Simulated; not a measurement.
Write a Python script for the program's Python interface that makes energies of removing a hydrogen of C3H5BS, SMILES CSC1=CB1. Settings (for the species named): PBE0, 6-31G* basis, multiplicity 1.

```xyz
10

C    -0.0311   -0.1881    1.8442
S    -0.0438   -1.5451    0.6705
C    -0.0311   -0.4803   -0.7859
C    -0.6173    0.2452   -1.7723
B     0.8024    0.2686   -1.7979
H     0.8317    0.4947    1.7088
H    -0.9564    0.4783    1.6558
H    -0.0737   -0.5165    2.8635
H    -1.6285    0.5567   -2.1701
H     1.8309    0.6353   -2.2136
```

The script, `run_bde.py`:
```python
# -*- coding: utf-8 -*-
"""X-H bond energies of C3H5BS without relaxation."""

import dft as az


def single_point(molecule, charge=0, unpaired=0):
    calc = (
        molecule.calculation()
        .basis(gaussian="6-31G*")  # atom-centred Gaussian functions
        .functional("pbe0")
    )
    if charge:
        calc = calc.charge(charge)
    if unpaired:
        calc = calc.spin("collinear", total=unpaired)
    return calc.run().report["free_energy_ev"]

def without(molecule, index):
    rest = az.Crystal.molecule()
    for i, site in enumerate(molecule.cartesian_sites):
        if i != index:
            rest = rest.atom(site.symbol, site.position_ang)
    return rest


def main():
    geometry = (
        az.Crystal.molecule()
        .atom("C", (-0.0311, -0.1881, 1.8442))
        .atom("S", (-0.0438, -1.5451, 0.6705))
        .atom("C", (-0.0311, -0.4803, -0.7859))
        .atom("C", (-0.6173, 0.2452, -1.7723))
        .atom("B", (0.8024, 0.2686, -1.7979))
        .atom("H", (0.8317, 0.4947, 1.7088))
        .atom("H", (-0.9564, 0.4783, 1.6558))
        .atom("H", (-0.0737, -0.5165, 2.8635))
        .atom("H", (-1.6285, 0.5567, -2.1701))
        .atom("H", (1.8309, 0.6353, -2.2136))
    )

    whole = single_point(geometry, 0)
    hydrogen = single_point(az.Crystal.molecule().atom("H", (0, 0, 0)), 0, 1)
    print(f"E(molecule) = {whole:.5f} eV, E(H) = {hydrogen:.5f} eV")
    for index in [7, 8, 9]:
        radical = single_point(without(geometry, index), 0, 1)
        print(f"H{index}: homolysis {(radical + hydrogen - whole):.3f} eV")


if __name__ == "__main__":
    main()
```

`python run_bde.py` gives:
```text
E(molecule) = -14692.62986 eV, E(H) = -13.58146 eV
H7: homolysis 4.997 eV
H8: homolysis 4.496 eV
H9: homolysis 4.763 eV
```

Total energies depend on the basis set; only differences at equal settings carry meaning. The geometry is a force-field or estimated start, not a minimum of this method, and the basis set is short of its limit. All parts are taken at fixed geometry, without zero-point energy. Finished in 17 s on 1 thread of Arm Neoverse V2 (shared host), peak memory 0.28 GiB.
